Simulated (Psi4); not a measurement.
# ZrO2 (SMILES [O]=[Zr]=[O]) at r2SCAN/def2-TZVP (core potential)

Aim: the energy change on altering one bond length of ZrO2 at r2SCAN/def2-TZVP (core potential), from 2 runs. 

Program for the calculation: Psi4 1.11.

## (1) Starting point

ZrO2: 3 atoms, total charge 0, spin state singlet. As SMILES, `[O]=[Zr]=[O]`. Geometry: relaxed at PBE0-D4/def2-TZVP.

Bond lengths: O1–Zr2 1.761 Å, Zr2–O3 1.761 Å. Angles: O1–Zr2–O3 107.9°.

## (2) Energy and gradient at r2SCAN/def2-TZVP (core potential)

The input, calc.py:

```python
import psi4

psi4.set_memory(1600000000)
psi4.set_num_threads(1)
psi4.core.set_output_file('o2zr.out', False)

geom = psi4.geometry("""
0 1
O      0.654500     1.252500     0.388400
Zr     0.348500    -0.481700     0.351800
O     -1.003000    -0.770800    -0.740100
symmetry c1
""")

options = {'basis': 'def2-TZVP', 'reference': 'rks', 'puream': True, 'e_convergence': 1e-09, 'd_convergence': 1e-08, 'scf_type': 'pk', 'dft_radial_points': 99, 'dft_spherical_points': 590}
psi4.set_options(options)

e_tot, wfn = psi4.gradient('r2scan', molecule=geom, return_wfn=True)
psi4.oeprop(wfn, 'DIPOLE', 'LOWDIN_CHARGES', 'QUADRUPOLE', title='R2SCAN')
print('gradient / Eh bohr^-1')
print(e_tot.np.round(6))
print(f'energy = {wfn.energy():.10f} Eh')
```

Started as:

```bash
$ python calc.py
```

o2zr.out:

```text
gradient() will perform analytic gradient computation.

   => Loading Basis Set <=

    Name: DEF2-TZVP
    Role: ORBITAL
    Keyword: BASIS

    !!!  WARNING: ECP capability is in beta. Please check occupations closely.  !!!

         ---------------------------------------------------------
                                   SCF
                              RKS Reference
                        1 Threads,   1525 MiB Core
         ---------------------------------------------------------

  ==> Geometry <==

    Molecular point group: c1
    Full point group: Cs

    Geometry (in Angstrom), charge = 0, multiplicity = 1:

       Center              X                  Y                   Z               Mass
    ------------   -----------------  -----------------  -----------------  -----------------
         O            0.452409087832     1.551807527452     0.000000000000    15.994914619570
         ZR           0.194059341371    -0.190512939197    -0.000000000000    89.904697700000
         O           -1.543183676930    -0.480966662475     0.000000000000    15.994914619570

  Running in c1 symmetry.

  Rotational constants: A =      0.66539  B =      0.25976  C =      0.18683 [cm^-1]
  Rotational constants: A =  19948.01286  B =   7787.53871  C =   5600.96748 [MHz]
  Nuclear repulsion =   69.572827701783453

  Charge       = 0
  Multiplicity = 1
  Electrons    = 28
  Nalpha       = 14
  Nbeta        = 14

  ==> Algorithm <==

  SCF Algorithm Type is PK.
  DIIS enabled.
  MOM disabled.
  Fractional occupation disabled.
  Guess Type is SAD.
  Energy threshold   = 1.00e-09
  Density threshold  = 1.00e-08
  Integral threshold = 1.00e-12

  ==> Primary Basis <==

  Basis Set: DEF2-TZVP
    Blend: DEF2-TZVP
    Number of shells: 36
    Number of basis functions: 102
    Number of Cartesian functions: 118
    Spherical Harmonics?: true
    Max angular momentum: 3

  Core potential: DEF2-TZVP
    Number of shells: 4
    Number of ECP primitives: 14
    Number of ECP core electrons: 28
    Max angular momentum: 3

  ==> DFT Potential <==

   => LibXC <=

    Version 7.1.2

   => Composite Functional: R2SCAN <=

    r2SCAN Meta-GGA XC Functional  (0.1021/acs.jpclett.0c02405)

    Deriv               =              1
    GGA                 =           TRUE
    Meta                =           TRUE

    Exchange Hybrid     =          FALSE
    MP2 Hybrid          =          FALSE

   => Exchange Functionals <=

    1.0000   XC_MGGA_X_R2SCAN

   => Correlation Functionals <=

    1.0000   XC_MGGA_C_R2SCAN

   => LibXC Density Thresholds  <==

    XC_MGGA_C_R2SCAN:  1.00E-15
    XC_MGGA_X_R2SCAN:  1.00E-11

   => Molecular Quadrature <=

    Radial Scheme          =       TREUTLER
    Pruning Scheme         =           NONE
    Nuclear Scheme         =       TREUTLER

    Blocking Scheme        =         OCTREE
    BS radius alpha        =              1
    Pruning alpha          =              1
    Radial Points          =             99
    Spherical Points       =            590
    Total Points           =         169840
    Total Blocks           =           1359
    Max Points             =            256
    Max Functions          =            100
    Weights Tolerance      =       1.00E-15

  ==> Integral Setup <==

  Using in-core PK algorithm.
   Calculation information:
      Number of atoms:                   3
      Number of AO shells:              36
      Number of primitives:             60
      Number of atomic orbitals:       118
      Number of basis functions:       102

      Integral cutoff                 1.00e-12
      Number of threads:                 1

  Performing in-core PK
  Using 27599262 doubles for integral storage.
  We computed 203078 shell quartets total.
  Whereas there are 222111 unique shell quartets.

  ==> DiskJK: Disk-Based J/K Matrices <==

    J tasked:                  Yes
    K tasked:                   No
    wK tasked:                  No
    Memory [MiB]:              825
    Schwarz Cutoff:          1E-12

  Cached 25.0% of DFT collocation blocks in 0.224 [GiB].

  Minimum eigenvalue in the overlap matrix is 3.7859792165E-03.
  Reciprocal condition number of the overlap matrix is 8.1788960591E-04.
    Using symmetric orthogonalization.

  ==> Pre-Iterations <==

  SCF Guess: Superposition of Atomic Densities via on-the-fly atomic UHF (no occupation information).

   -------------------------
    Irrep   Nso     Nmo
   -------------------------
     A        102     102
   -------------------------
    Total     102     102
   -------------------------

  ==> Iterations <==

                        Total Energy        Delta E     RMS |[F,P]|

   @RKS iter SAD:  -196.84878940989358   -1.96849e+02   0.00000e+00
   @RKS iter   1:  -196.73384066304860    1.14949e-01   1.43445e-02 ADIIS/DIIS
   @RKS iter   2:  -181.86536444327461    1.48685e+01   4.46345e-02 ADIIS/DIIS
   @RKS iter   3:  -197.41268099105076   -1.55473e+01   6.81779e-03 ADIIS/DIIS
   @RKS iter   4:  -197.52526445236813   -1.12583e-01   3.10622e-03 ADIIS/DIIS
   @RKS iter   5:  -197.54417201313120   -1.89076e-02   2.49330e-03 ADIIS/DIIS
   @RKS iter   6:  -197.56286989405118   -1.86979e-02   1.38348e-03 ADIIS/DIIS
   @RKS iter   7:  -197.57065587128852   -7.78598e-03   2.95936e-04 ADIIS/DIIS
   @RKS iter   8:  -197.57098803924305   -3.32168e-04   6.92184e-05 DIIS
   @RKS iter   9:  -197.57101052878815   -2.24895e-05   9.43428e-06 DIIS
   @RKS iter  10:  -197.57101089557247   -3.66784e-07   1.83551e-06 DIIS
   @RKS iter  11:  -197.57101091004304   -1.44706e-08   2.22355e-07 DIIS
   @RKS iter  12:  -197.57101091024035   -1.97304e-10   3.17687e-08 DIIS
   @RKS iter  13:  -197.57101091024452   -4.17799e-12   5.35237e-09 DIIS
  Energy and wave function converged.

  ==> Post-Iterations <==

   Electrons on quadrature grid:
      Ntotal   =   27.9999973258 ; deviation = -2.674e-06

    Orbital Energies [Eh]
    ---------------------

    Doubly Occupied:

       1A    -18.885944     2A    -18.885941     3A     -2.048045
       4A     -1.223266     5A     -1.215280     6A     -1.202756
       7A     -0.781973     8A     -0.767268     9A     -0.281598
      10A     -0.272605    11A     -0.268076    12A     -0.252044
      13A     -0.234149    14A     -0.202736

    Virtual:

      15A     -0.113934    16A     -0.068940    17A     -0.063710
      18A      0.002308    19A      0.005494    20A      0.026616
      21A      0.050412    22A      0.064165    23A      0.078803
      24A      0.116767    25A      0.145537    26A      0.164183
      27A      0.164421    28A      0.167765    29A      0.184240
      30A      0.202052    31A      0.248730    32A      0.272215
      33A      0.550396    34A      0.569605    35A      0.603076
      36A      0.605591    37A      0.612554    38A      0.664195
      39A      0.799467    40A      0.801552    41A      0.815930
      42A      0.821580    43A      0.824552    44A      0.830545
      45A      0.841189    46A      0.864479    47A      0.925768
      48A      0.939368    49A      0.952388    50A      0.962125
      51A      0.965525    52A      0.972300    53A      1.019606
      54A      1.071224    55A      1.529605    56A      1.537180
      57A      1.568139    58A      1.605022    59A      1.643591
      60A      1.662138    61A      1.964922    62A      1.992032
      63A      2.028938    64A      2.037350    65A      2.229075
      66A      2.250068    67A      2.750177    68A      2.757273
      69A      2.773895    70A      2.821884    71A      3.043363
      72A      3.078411    73A      3.461285    74A      3.526825
      75A      5.253418    76A      5.261086    77A      5.268245
      78A      5.278024    79A      5.278302    80A      5.280510
      81A      5.281251    82A      5.303857    83A      5.311817
      84A      5.324794    85A      5.333201    86A      5.339641
      87A      5.401252    88A      5.406457    89A      6.341882
      90A      6.365604    91A      6.373646    92A      6.390370
      93A      6.593524    94A      6.611500    95A      6.614864
      96A      6.681051    97A      6.830810    98A      6.885563
      99A     20.618207   100A     43.485995   101A     43.505664
     102A     72.712598

    Final Occupation by Irrep:
              A
    DOCC [    14 ]
    NA   [    14 ]
    NB   [    14 ]

  @RKS Final Energy:  -197.57101091024452

   => Energetics <=

    Nuclear Repulsion Energy =             69.5728277017834529
    One-Electron Energy =                -426.2921081456133834
    Two-Electron Energy =                 182.2951102732083655
    DFT Exchange-Correlation Energy =     -23.1468407396229701
    Empirical Dispersion Energy =           0.0000000000000000
    VV10 Nonlocal Energy =                  0.0000000000000000
    Total Energy =                       -197.5710109102445244

Computation Completed

Properties will be evaluated at   0.000000,   0.000000,   0.000000 [a0]

Properties computed using the SCF density matrix

 Multipole Moments:

 ------------------------------------------------------------------------------------
     Multipole            Electronic (a.u.)      Nuclear  (a.u.)        Total (a.u.)
 ------------------------------------------------------------------------------------

 L = 1.  Multiply by 2.5417464519 to convert [e a0] to [Debye]
 Dipole X            :         14.2645738          -12.0894938            2.1750800
 Dipole Y            :        -14.0039211           11.8685603           -2.1353608
 Dipole Z            :         -0.0000000            0.0000000           -0.0000000
 Magnitude           :                                                    3.0480713

 ------------------------------------------------------------------------------------

	total time  =         38 seconds =       0.63 minutes

         ------------------------------------------------------------
                                   SCF GRAD
         ------------------------------------------------------------

  ==> Geometry <==

    Molecular point group: c1
    Full point group: Cs

    Geometry (in Angstrom), charge = 0, multiplicity = 1:

       Center              X                  Y                   Z               Mass
    ------------   -----------------  -----------------  -----------------  -----------------
         O            0.452409087832     1.551807527452     0.000000000000    15.994914619570
         ZR           0.194059341371    -0.190512939197    -0.000000000000    89.904697700000
         O           -1.543183676930    -0.480966662475     0.000000000000    15.994914619570

  Nuclear repulsion =   69.572827701783453

  ==> Basis Set <==

  Basis Set: DEF2-TZVP
    Blend: DEF2-TZVP
    Number of shells: 36
    Number of basis functions: 102
    Number of Cartesian functions: 118
    Spherical Harmonics?: true
    Max angular momentum: 3

  Core potential: DEF2-TZVP
    Number of shells: 4
    Number of ECP primitives: 14
    Number of ECP core electrons: 28
    Max angular momentum: 3

  ==> DirectJKGrad: Integral-Direct SCF Gradients <==

    Gradient:                    1
    J tasked:                  Yes
    K tasked:                   No
    wK tasked:                  No
    Integrals threads:           1
    Schwarz Cutoff:          1E-12

  ==> DFT Potential <==

   => LibXC <=

    Version 7.1.2

   => Composite Functional: R2SCAN <=

    r2SCAN Meta-GGA XC Functional  (0.1021/acs.jpclett.0c02405)

    Deriv               =              1
    GGA                 =           TRUE
    Meta                =           TRUE

    Exchange Hybrid     =          FALSE
    MP2 Hybrid          =          FALSE

   => Exchange Functionals <=

    1.0000   XC_MGGA_X_R2SCAN

   => Correlation Functionals <=

    1.0000   XC_MGGA_C_R2SCAN

   => LibXC Density Thresholds  <==

    XC_MGGA_C_R2SCAN:  1.00E-15
    XC_MGGA_X_R2SCAN:  1.00E-11

   => Molecular Quadrature <=

    Radial Scheme          =       TREUTLER
    Pruning Scheme         =           NONE
    Nuclear Scheme         =       TREUTLER

    Blocking Scheme        =         OCTREE
    BS radius alpha        =              1
    Pruning alpha          =              1
    Radial Points          =             99
    Spherical Points       =            590
    Total Points           =         169840
    Total Blocks           =           1359
    Max Points             =            256
    Max Functions          =            100
    Weights Tolerance      =       1.00E-15

  -Total Gradient:
     Atom            X                  Y                   Z
    ------   -----------------  -----------------  -----------------
       1        0.000033888939    -0.010781650929     0.000000000513
       2       -0.010756708900     0.010548278913    -0.000000000469
       3        0.010790650951     0.000166796332    -0.000000000043

	total time  =         11 seconds =       0.18 minutes

Properties will be evaluated at   0.000000,   0.000000,   0.000000 [a0]

Properties computed using the R2SCAN density matrix

 Multipole Moments:

 ------------------------------------------------------------------------------------
     Multipole            Electronic (a.u.)      Nuclear  (a.u.)        Total (a.u.)
 ------------------------------------------------------------------------------------

 L = 1.  Multiply by 2.5417464519 to convert [e a0] to [Debye]
 Dipole X            :         14.2645738          -12.0894938            2.1750800
 Dipole Y            :        -14.0039211           11.8685603           -2.1353608
 Dipole Z            :         -0.0000000            0.0000000           -0.0000000
 Magnitude           :                                                    3.0480713

 L = 2.  Multiply by 1.3450342976 to convert [e a0^2] to [Debye ang]
 Quadrupole XX       :       -102.5857255           75.4945498          -27.0911756
 Quadrupole XY       :        -44.2881255           39.6764017           -4.6117238
 Quadrupole XZ       :         -0.0000000           -0.0000000           -0.0000000
 Quadrupole YY       :       -104.2216355           76.9601125          -27.2615230
 Quadrupole YZ       :         -0.0000000            0.0000000           -0.0000000
 Quadrupole ZZ       :        -19.1913374            0.0000000          -19.1913374
 Traceless XX        :        -27.2528260           24.6763291           -2.5764970
 Traceless YY        :        -28.8887361           26.1418917           -2.7468444
 Traceless ZZ        :         56.1415621          -50.8182208            5.3233413

 ------------------------------------------------------------------------------------
  Lowdin Charges: (a.u.)
   Center  Symbol    Alpha    Beta     Spin     Total
       1     O     4.18246  4.18246  0.00000 -0.36492
       2    ZR     5.63508  5.63508  0.00000  0.72984
       3     O     4.18246  4.18246  0.00000 -0.36491

  Total alpha = 14.00000, Total beta = 14.00000, Total charge = -0.00000
```

Standard output:

```text
gradient / Eh bohr^-1
[[ 3.4000e-05 -1.0782e-02  0.0000e+00]
 [-1.0757e-02  1.0548e-02 -0.0000e+00]
 [ 1.0791e-02  1.6700e-04 -0.0000e+00]]
energy = -197.5710109102 Eh
```

It took 50 s on 1 thread of Intel Xeon Platinum 8259CL at 2.50GHz (Skylake/Cascade Lake), shared host; peak memory 0.66 GiB.

[end of part 1 of 2]
